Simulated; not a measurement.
This was printed by a script on the program through its Python package, for a ladder of methods at one geometry of C2H6INSi, SMILES NC=C[SiH2]I. What did the script look like? Use (for the species named): BLYP, def2-SVP basis, multiplicity 1. The script varies functional: blyp, lc_wpbe, hse06, r2scan0, lda, cam_b3lyp.

The script reads `c2h6insi.xyz`:
```text
11

N    -0.55820   -1.83980    0.28960
C    -0.19270   -0.74070    1.03420
C     0.27650    0.44290    0.64090
Si    0.70920    1.09980   -1.02290
I    -0.67280    3.13570   -1.32440
H    -0.83260   -1.56450   -0.69140
H    -1.29560   -2.36500    0.72620
H    -0.24680   -0.92570    2.09620
H     0.59650    1.16220    1.47340
H     2.07580    1.41850   -1.15650
H     0.20610    0.11960   -2.04460
```

```console
$ python methods_c2h6insi.py
INFO functional    E (Ha)        dipole (D)   HOMO (eV)  LUMO (eV)
INFO blyp          -721.460784     3.093      -5.117     -1.149
INFO lc_wpbe       -721.446772     3.164      -9.102      1.599
INFO hse06         -721.309488     3.155      -6.119     -0.922
INFO r2scan0       -721.558213     3.213      -6.700     -0.460
INFO lda           -718.814954     3.221      -5.464     -1.581
INFO cam_b3lyp     -721.521297     3.091      -7.716      0.585
```

The script that was run (others could print the same):

The script, `methods_c2h6insi.py`:
```python
'''C2H6INSi at several levels of theory.'''

from pathlib import Path
import logging
import sys

import dft as az
import numpy as np

logging.basicConfig(stream=sys.stdout, format='%(levelname)s %(message)s')
log = logging.getLogger('run')
log.setLevel(logging.INFO)

params = {
    'basis_set': 'def2-SVP',
}

c2h6insi = az.Crystal.molecule_from_extxyz('c2h6insi.xyz')

base = (
    c2h6insi.calculation()
    .basis(gaussian=params['basis_set'])
    .scf(lower_state_search='standard')
)

log.info('functional    E (Ha)        dipole (D)   HOMO (eV)  LUMO (eV)')
for name in ['blyp', 'lc_wpbe', 'hse06', 'r2scan0', 'lda', 'cam_b3lyp']:
    summary = base.functional(name).forces().orbitals().run(threads=1, runs_dir='runs').report
    lines = Path(summary['orbitals_path']).read_text().splitlines()
    field_of = lambda key: [line.split('=')[1].strip() for line in lines if line.startswith(key)]
    orbitals = [(27.211386 * float(e), s, float(n)) for e, s, n in zip(field_of('Ene='), field_of('Spin='), field_of('Occup='))]
    homo = max(e for e, _, n in orbitals if n > 0.5)
    lumo = min(e for e, _, n in orbitals if n < 0.5)
    dipole = 4.803205 * np.linalg.norm(summary['charge_distribution']['dipole_moment_e_ang'])
    log.info(f'{name:10s} {summary["free_energy_ev"] / 27.211386246:14.6f} {dipole:9.3f} {homo:11.3f} {lumo:10.3f}')
```

Reading the output:
- The settings weren't tested for convergence.
- The geometry is a force-field or estimated start, not a minimum of this method, and the basis set is short of its limit. A lower total doesn't mark the better method: functionals have no common bound, and MP2 and coupled cluster aren't variational.
- def2 sets replace the cores of elements past krypton by effective core potentials.
- Levels such as HOMO and LUMO are orbital energies: with these approximate functionals they aren't the ionisation energy and electron affinity, and their gap isn't the fundamental gap.
- hse06 follows the composition of plane-wave codes, whose totals differ by tens of mHa, up to about 0.1 Ha, from the form usual in Gaussian-basis programs (wpbeh).
- Finished in 46 s on 1 thread of Arm Neoverse V1, on a shared host, peak memory 0.4 GiB.
